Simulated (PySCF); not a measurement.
# CdSi⁺ (quartet): changing the method, part 2 of 3

PySCF 2.14.0; each run moves one setting of the base script, with the edits that it forces.

## (6) CASSCF (ROHF)

Edit 4 changes step after the SCF: mp2 → casscf; SCF type: UHF → ROHF; active space: none → 5 electrons in 5 orbitals.

The input, input.py:

```python
from pyscf import gto, scf, mcscf

mol = gto.M(
    atom='Cd 0 0 0; Si 0 0 2.746',
    basis='sbkjc',
    ecp={'Cd': 'sbkjc', 'Si': 'sbkjc'},
    charge=1,
    spin=3,
    symmetry=True,
    verbose=4,
)
mf = scf.ROHF(mol)
mf.kernel()
mc = mcscf.CASSCF(mf, 5, 5)
mc.kernel()
mc.analyze()
mf.dip_moment()
print('orbital energies (hartree):', mf.mo_energy[..., max(0, mol.nelec[1]-3):mol.nelec[0]+3].round(4))
```

Started as:

```console
> OMP_NUM_THREADS=1 python input.py
```

Log:

```text
[... 48 set-up lines left out, the same as in an earlier log ...]
init E= -141.267521897643
HOMO (A1) = 0.332759919516581  LUMO (E1y) = 0.360198088422626
cycle= 1 E= -137.379223496728  delta_E= 3.89  |g|= 7.85  |ddm|= 15.2
HOMO (A1) = -2.90274753196944  LUMO (A1) = -2.13463034540456
cycle= 2 E= -154.614968263612  delta_E= -17.2  |g|= 7.49  |ddm|=   16
HOMO (A1) = -0.376684899227055  LUMO (A1) = -0.893603780610357
cycle= 3 E= -167.477233391816  delta_E= -12.9  |g|= 2.76  |ddm|= 5.84
HOMO (E1y) = -0.37019330055838  LUMO (A1) = -0.365740279684211
cycle= 4 E= -168.664175073098  delta_E= -1.19  |g|= 1.45  |ddm|= 2.22
HOMO (E1y) = -0.443643651179682  LUMO (A1) = -0.278910058627271
cycle= 5 E= -169.368727342662  delta_E= -0.705  |g|= 0.483  |ddm|= 1.67
HOMO (E1y) = -0.221201342936652  LUMO (A1) = -0.193843350175336
cycle= 6 E= -169.324426997013  delta_E= 0.0443  |g|= 0.275  |ddm|= 0.742
HOMO (E1y) = -0.297877765494229  LUMO (A1) = -0.196558712516142
cycle= 7 E= -169.405899490321  delta_E= -0.0815  |g|= 0.025  |ddm|= 0.49
HOMO (E1y) = -0.292984186944  LUMO (A1) = -0.193506191039591
cycle= 8 E= -169.407641006265  delta_E= -0.00174  |g|= 0.013  |ddm|= 0.101
HOMO (E1y) = -0.284633617947362  LUMO (A1) = -0.19082327526623
cycle= 9 E= -169.407983542705  delta_E= -0.000343  |g|= 0.00329  |ddm|= 0.0512
HOMO (E1y) = -0.285237873339268  LUMO (A1) = -0.19004110427563
cycle= 10 E= -169.408038562831  delta_E= -5.5e-05  |g|= 0.00146  |ddm|= 0.018
HOMO (E1y) = -0.285290242694667  LUMO (A1) = -0.189801880545399
cycle= 11 E= -169.408048576691  delta_E= -1e-05  |g|= 0.00062  |ddm|= 0.00711
HOMO (E1y) = -0.285074619447994  LUMO (A1) = -0.18976412298812
cycle= 12 E= -169.408050987522  delta_E= -2.41e-06  |g|= 0.000354  |ddm|= 0.00372
HOMO (E1y) = -0.284987294781109  LUMO (A1) = -0.189805226381122
cycle= 13 E= -169.408051889395  delta_E= -9.02e-07  |g|= 0.000246  |ddm|= 0.00244
HOMO (E1y) = -0.284877105865402  LUMO (A1) = -0.189864169299131
cycle= 14 E= -169.408052461114  delta_E= -5.72e-07  |g|= 4.66e-05  |ddm|= 0.00357
HOMO (E1y) = -0.284842956055213  LUMO (A1) = -0.18987248232595
cycle= 15 E= -169.408052471131  delta_E= -1e-08  |g|= 5.34e-06  |ddm|= 0.000471
HOMO (E1y) = -0.284840055514362  LUMO (A1) = -0.1898727907199
cycle= 16 E= -169.408052471212  delta_E= -8.05e-11  |g|= 1.02e-06  |ddm|= 4.18e-05
HOMO (E1y) = -0.284840359791745  LUMO (A1) = -0.189872897333459
Extra cycle  E= -169.408052471213  delta_E= -9.95e-13  |g|= 4.24e-07  |ddm|= 1.72e-06
converged SCF energy = -169.408052471213

******** <class 'pyscf.mcscf.mc1step_symm.SymAdaptedCASSCF'> ********
CAS (4e+1e, 5o), ncore = 9, nvir = 25
max_cycle_macro = 50
max_cycle_micro = 4
conv_tol = 1e-07
conv_tol_grad = None
orbital rotation max_stepsize = 0.02
orbital rotation threshold for CI restart = 0.01
augmented hessian ah_max_cycle = 30
augmented hessian ah_conv_tol = 1e-12
augmented hessian ah_linear dependence = 1e-14
augmented hessian ah_level shift = 1e-08
augmented hessian ah_start_tol = 2.5
augmented hessian ah_start_cycle = 3
augmented hessian ah_grad_trust_region = 3
kf_trust_region = 3
kf_interval = 4
ci_response_space = 4
ci_grad_trust_region = 3
with_dep4 0
natorb = False
canonicalization = True
sorting_mo_energy = False
ao2mo_level = 2
internal_rotation = False
******** <class 'pyscf.fci.direct_spin1_symm.FCISolver'> ********
max. cycles = 50
conv_tol = 1e-08
davidson only = False
linear dependence = 1e-12
level shift = 0.001
max iter space = 12
nroots = 1
pspace_size = 400
spin = None
CI wfn symmetry = None
Symmetries of active orbitals: A1 A1 E1x E1y A1
Active space CI wfn symmetry = A2
CASCI E = -169.415341541747  S^2 = 3.7500000
Set conv_tol_grad to 0.000316228
macro iter   1 ( 21 JK    4 micro), CASSCF E = -169.424502715717  dE = -9.16117397e-03  S^2 = 3.7500000
               |grad[o]|=0.0178  |grad[c]|=0.011  |ddm|=0.0783  |maxRot[o]|=0.305
macro iter   2 ( 14 JK    4 micro), CASSCF E = -169.424843957981  dE = -3.41242264e-04  S^2 = 3.7500000
               |grad[o]|=0.00733  |grad[c]|=0.000468  |ddm|=0.0124  |maxRot[o]|=0.0811
macro iter   3 (  3 JK    1 micro), CASSCF E = -169.424844062548  dE = -1.04566624e-07  S^2 = 3.7500000
               |grad[o]|=0.000134  |grad[c]|=6.87e-05  |ddm|=0.000223  |maxRot[o]|=0.000953
macro iter   4 (  3 JK    1 micro), CASSCF E = -169.424844072720  dE = -1.01719593e-08  S^2 = 3.7500000
               |grad[o]|=6.92e-05  |grad[c]|=3.68e-05  |ddm|=0.000128  |maxRot[o]|=0.000148
1-step CASSCF converged in   4 macro ( 41 JK  10 micro) steps
CASSCF canonicalization
Density matrix diagonal elements [1.94511399 1.00476865 1.         1.         0.05011737]
CASSCF energy = -169.424844072720
CASCI E = -169.424844072720  E(CI) = -5.78962635003893  S^2 = 3.7500000
Natural occ [1.95225044 1.00005795 1.         1.         0.04769161]
Natural orbital (expansion on meta-Lowdin AOs) in CAS space
               #1        #2        #3        #4        #5
0 Cd 4s         -0.04321  -0.08553   0.00000   0.00000   0.05112
0 Cd 5s          0.35007   0.70737  -0.00000   0.00000  -0.43026
0 Cd 6s          0.11171   0.24579   0.00000  -0.00000  -0.13686
0 Cd 7s         -0.09195  -0.20631   0.00000  -0.00000   0.13339
0 Cd 4px         0.00000   0.00000  -0.02531   0.00000   0.00000
0 Cd 4py         0.00000   0.00000   0.00000  -0.02531   0.00000
0 Cd 4pz        -0.03429  -0.00674   0.00000   0.00000  -0.03493
0 Cd 5px        -0.00000   0.00000   0.10675  -0.00000  -0.00000
0 Cd 5py        -0.00000   0.00000  -0.00000   0.10675  -0.00000
0 Cd 5pz         0.06477   0.01311  -0.00000   0.00000   0.06054
0 Cd 6px        -0.00000  -0.00000   0.14374   0.00000   0.00000
0 Cd 6py         0.00000  -0.00000   0.00000   0.14374  -0.00000
0 Cd 6pz         0.05047  -0.04653   0.00000   0.00000   0.06228
0 Cd 7px        -0.00000  -0.00000   0.00730  -0.00000   0.00000
0 Cd 7py         0.00000  -0.00000   0.00000   0.00730   0.00000
0 Cd 7pz         0.00258   0.00381  -0.00000  -0.00000  -0.00854
0 Cd 4dxy        0.00000   0.00000   0.00000  -0.00000   0.00000
0 Cd 4dyz        0.00000  -0.00000  -0.00000  -0.04263  -0.00000
0 Cd 4dz^2      -0.05766   0.00225   0.00000  -0.00000  -0.08890
0 Cd 4dxz        0.00000  -0.00000  -0.04263  -0.00000  -0.00000
0 Cd 4dx2-y2    -0.00000   0.00000  -0.00000   0.00000   0.00000
0 Cd 5dxy       -0.00000  -0.00000  -0.00000  -0.00000  -0.00000
0 Cd 5dyz       -0.00000   0.00000   0.00000  -0.01029   0.00000
0 Cd 5dz^2      -0.01695   0.00468  -0.00000   0.00000  -0.02962
0 Cd 5dxz       -0.00000   0.00000  -0.01029  -0.00000   0.00000
0 Cd 5dx2-y2     0.00000  -0.00000   0.00000  -0.00000   0.00000
0 Cd 6dxy        0.00000   0.00000   0.00000   0.00000   0.00000
0 Cd 6dyz        0.00000  -0.00000  -0.00000   0.03022  -0.00000
0 Cd 6dz^2      -0.01162  -0.02589  -0.00000  -0.00000   0.02171
0 Cd 6dxz        0.00000  -0.00000   0.03022   0.00000  -0.00000
0 Cd 6dx2-y2    -0.00000   0.00000  -0.00000   0.00000  -0.00000
1 Si 3s          0.89133  -0.42565   0.00000  -0.00000   0.00803
1 Si 4s          0.11233  -0.02270  -0.00000   0.00000  -0.01319
1 Si 3px         0.00000  -0.00000   0.95529  -0.00000  -0.00000
1 Si 3py        -0.00000   0.00000  -0.00000   0.95529   0.00000
1 Si 3pz        -0.18765  -0.44085   0.00000  -0.00000  -0.86773
1 Si 4px        -0.00000   0.00000   0.22767   0.00000   0.00000
1 Si 4py         0.00000  -0.00000   0.00000   0.22767  -0.00000
1 Si 4pz        -0.02607  -0.10099  -0.00000   0.00000   0.06673
<mo_coeff-mcscf|mo_coeff-hf>  1      1        0.99999773
<mo_coeff-mcscf|mo_coeff-hf>  2      2        0.99998283
<mo_coeff-mcscf|mo_coeff-hf>  3      3        0.99999992
<mo_coeff-mcscf|mo_coeff-hf>  4      4        0.99999992
<mo_coeff-mcscf|mo_coeff-hf>  5      5        0.99847887
<mo_coeff-mcscf|mo_coeff-hf>  6      6        0.99999977
<mo_coeff-mcscf|mo_coeff-hf>  7      7        0.99999977
<mo_coeff-mcscf|mo_coeff-hf>  8      8        0.99999994
<mo_coeff-mcscf|mo_coeff-hf>  9      9        0.99999994
<mo_coeff-mcscf|mo_coeff-hf>  10     10       0.99845276
<mo_coeff-mcscf|mo_coeff-hf>  11     11       0.99995003
<mo_coeff-mcscf|mo_coeff-hf>  12     12       0.99992885
<mo_coeff-mcscf|mo_coeff-hf>  13     13       0.99992885
<mo_coeff-mcscf|mo_coeff-hf>  14     14       0.81702118
<mo_coeff-mcscf|mo_coeff-hf>  15     15       0.99993755
<mo_coeff-mcscf|mo_coeff-hf>  16     16       0.99993755
<mo_coeff-mcscf|mo_coeff-hf>  17     14       0.47012688
<mo_coeff-mcscf|mo_coeff-hf>  17     17       0.87370520
<mo_coeff-mcscf|mo_coeff-hf>  18     18       0.82296730
<mo_coeff-mcscf|mo_coeff-hf>  19     18      -0.40389904
<mo_coeff-mcscf|mo_coeff-hf>  19     19       0.91185842
<mo_coeff-mcscf|mo_coeff-hf>  20     20       0.99988936
<mo_coeff-mcscf|mo_coeff-hf>  21     21       0.99988936
<mo_coeff-mcscf|mo_coeff-hf>  22     22       0.99988903
<mo_coeff-mcscf|mo_coeff-hf>  23     23       0.99988903
<mo_coeff-mcscf|mo_coeff-hf>  24     24       0.91928134
<mo_coeff-mcscf|mo_coeff-hf>  25     25       0.99999992
<mo_coeff-mcscf|mo_coeff-hf>  26     26       0.99999992
<mo_coeff-mcscf|mo_coeff-hf>  27     27       0.99999514
<mo_coeff-mcscf|mo_coeff-hf>  28     28       0.99999514
<mo_coeff-mcscf|mo_coeff-hf>  29     29       0.99918133
<mo_coeff-mcscf|mo_coeff-hf>  30     30       0.99991461
<mo_coeff-mcscf|mo_coeff-hf>  31     31       0.99999998
<mo_coeff-mcscf|mo_coeff-hf>  32     32       0.99999998
<mo_coeff-mcscf|mo_coeff-hf>  33     33       0.99999830
<mo_coeff-mcscf|mo_coeff-hf>  34     34       0.99999830
<mo_coeff-mcscf|mo_coeff-hf>  35     35       0.99998401
<mo_coeff-mcscf|mo_coeff-hf>  36     36       0.99999833
<mo_coeff-mcscf|mo_coeff-hf>  37     37       0.99999833
<mo_coeff-mcscf|mo_coeff-hf>  38     38       0.99998435
<mo_coeff-mcscf|mo_coeff-hf>  39     39       1.00000000
** Largest CI components **
  [alpha occ-orbitals] [beta occ-orbitals]            CI coefficient
  [0 1 2 3]            [0]                            -0.976612900411
  [0 2 3 4]            [1]                            -0.152650045036
 ** Mulliken pop on meta-lowdin orthogonal AOs  **
 ** Mulliken pop  **
pop of  0 Cd 4s           1.73884
pop of  0 Cd 5s           0.84161
pop of  0 Cd 6s           0.08932
pop of  0 Cd 7s           0.23501
pop of  0 Cd 4px          1.83357
pop of  0 Cd 4py          1.83357
pop of  0 Cd 4pz          1.83447
pop of  0 Cd 5px          0.04827
pop of  0 Cd 5py          0.04827
pop of  0 Cd 5pz          0.04486
pop of  0 Cd 6px          0.02131
pop of  0 Cd 6py          0.02131
pop of  0 Cd 6pz          0.00858
pop of  0 Cd 7px          0.12958
pop of  0 Cd 7py          0.12958
pop of  0 Cd 7pz          0.12859
pop of  0 Cd 4dxy         1.67089
pop of  0 Cd 4dyz         1.66899
pop of  0 Cd 4dz^2        1.66255
pop of  0 Cd 4dxz         1.66899
pop of  0 Cd 4dx2-y2      1.67089
pop of  0 Cd 5dxy         0.19685
pop of  0 Cd 5dyz         0.19700
pop of  0 Cd 5dz^2        0.19524
pop of  0 Cd 5dxz         0.19700
pop of  0 Cd 5dx2-y2      0.19685
pop of  0 Cd 6dxy         0.13226
pop of  0 Cd 6dyz         0.13421
pop of  0 Cd 6dz^2        0.12659
pop of  0 Cd 6dxz         0.13421
pop of  0 Cd 6dx2-y2      0.13226
pop of  1 Si 3s           1.73953
pop of  1 Si 4s           0.02540
pop of  1 Si 3px          0.91499
pop of  1 Si 3py          0.91499
pop of  1 Si 3pz          0.31697
pop of  1 Si 4px          0.05208
pop of  1 Si 4py          0.05208
pop of  1 Si 4pz          0.01244
 ** Mulliken atomic charges  **
charge of    0Cd =      1.02849
charge of    1Si =     -0.02849
Mulliken spin population analysis on meta-Lowdin AOs:
 ** Mulliken pop on meta-lowdin orthogonal AOs  **
 ** Mulliken pop  **
pop of  0 Cd 4s           0.00766
pop of  0 Cd 5s           0.52367
pop of  0 Cd 6s           0.06236
pop of  0 Cd 7s           0.04441
pop of  0 Cd 4px          0.00064
pop of  0 Cd 4py          0.00064
pop of  0 Cd 4pz         -0.00019
pop of  0 Cd 5px          0.01139
pop of  0 Cd 5py          0.01139
pop of  0 Cd 5pz         -0.00059
pop of  0 Cd 6px          0.02065
pop of  0 Cd 6py          0.02065
pop of  0 Cd 6pz          0.00146
pop of  0 Cd 7px          0.00005
pop of  0 Cd 7py          0.00005
pop of  0 Cd 7pz          0.00002
pop of  0 Cd 4dxy         0.00000
pop of  0 Cd 4dyz         0.00182
pop of  0 Cd 4dz^2       -0.00096
pop of  0 Cd 4dxz         0.00182
pop of  0 Cd 4dx2-y2      0.00000
pop of  0 Cd 5dxy         0.00000
pop of  0 Cd 5dyz         0.00011
pop of  0 Cd 5dz^2       -0.00007
pop of  0 Cd 5dxz         0.00011
pop of  0 Cd 5dx2-y2      0.00000
pop of  0 Cd 6dxy         0.00000
pop of  0 Cd 6dyz         0.00091
pop of  0 Cd 6dz^2        0.00072
pop of  0 Cd 6dxz         0.00091
pop of  0 Cd 6dx2-y2      0.00000
pop of  1 Si 3s           0.18777
pop of  1 Si 4s           0.00113
pop of  1 Si 3px          0.91186
pop of  1 Si 3py          0.91186
pop of  1 Si 3pz          0.16385
pop of  1 Si 4px          0.05180
pop of  1 Si 4py          0.05180
pop of  1 Si 4pz          0.01032
 ** Mulliken atomic charges  **
charge of    0Cd =     19.29038
charge of    1Si =      1.70962
spop of 0 Cd 4s         0.00766
spop of 0 Cd 5s         0.52367
spop of 0 Cd 6s         0.06236
spop of 0 Cd 7s         0.04441
spop of 0 Cd 4px        0.00064
spop of 0 Cd 4py        0.00064
spop of 0 Cd 4pz       -0.00019
spop of 0 Cd 5px        0.01139
spop of 0 Cd 5py        0.01139
spop of 0 Cd 5pz       -0.00059
spop of 0 Cd 6px        0.02065
spop of 0 Cd 6py        0.02065
spop of 0 Cd 6pz        0.00146
spop of 0 Cd 7px        0.00005
spop of 0 Cd 7py        0.00005
spop of 0 Cd 7pz        0.00002
spop of 0 Cd 4dxy       0.00000
spop of 0 Cd 4dyz       0.00182
spop of 0 Cd 4dz^2     -0.00096
spop of 0 Cd 4dxz       0.00182
spop of 0 Cd 4dx2-y2    0.00000
spop of 0 Cd 5dxy       0.00000
spop of 0 Cd 5dyz       0.00011
spop of 0 Cd 5dz^2     -0.00007
spop of 0 Cd 5dxz       0.00011
spop of 0 Cd 5dx2-y2    0.00000
spop of 0 Cd 6dxy       0.00000
spop of 0 Cd 6dyz       0.00091
spop of 0 Cd 6dz^2      0.00072
spop of 0 Cd 6dxz       0.00091
spop of 0 Cd 6dx2-y2    0.00000
spop of 1 Si 3s         0.18777
spop of 1 Si 4s         0.00113
spop of 1 Si 3px        0.91186
spop of 1 Si 3py        0.91186
spop of 1 Si 3pz        0.16385
spop of 1 Si 4px        0.05180
spop of 1 Si 4py        0.05180
spop of 1 Si 4pz        0.01032
Mulliken atomic spins:
spin of  0Cd =      0.70962
spin of  1Si =      2.29038

WARN: System has nonzero charge 1; the dipole moment is origin-dependent.
Location of origin: [0. 0. 0.]

Dipole moment(X, Y, Z, Debye):  0.00000,  0.00000,  1.13570
orbital energies (hartree): [-1.0276 -1.0276 -0.7338 -0.402  -0.2848 -0.2848 -0.1899 -0.121  -0.121 ]
```

Run time: 2 s. Hardware: 1 thread of Arm Neoverse V1, shared host.

Result: E(SCF) = -169.408052 Eh (+0.1559 eV from the base), E(CAS) − E(SCF) = -0.01679 Eh.

Natural occupations of the active orbitals: 1.95, 1.00, 1.00, 1.00, 0.05. All lie within 0.1 of a whole number.

(Part 2 of 3 ends here.)
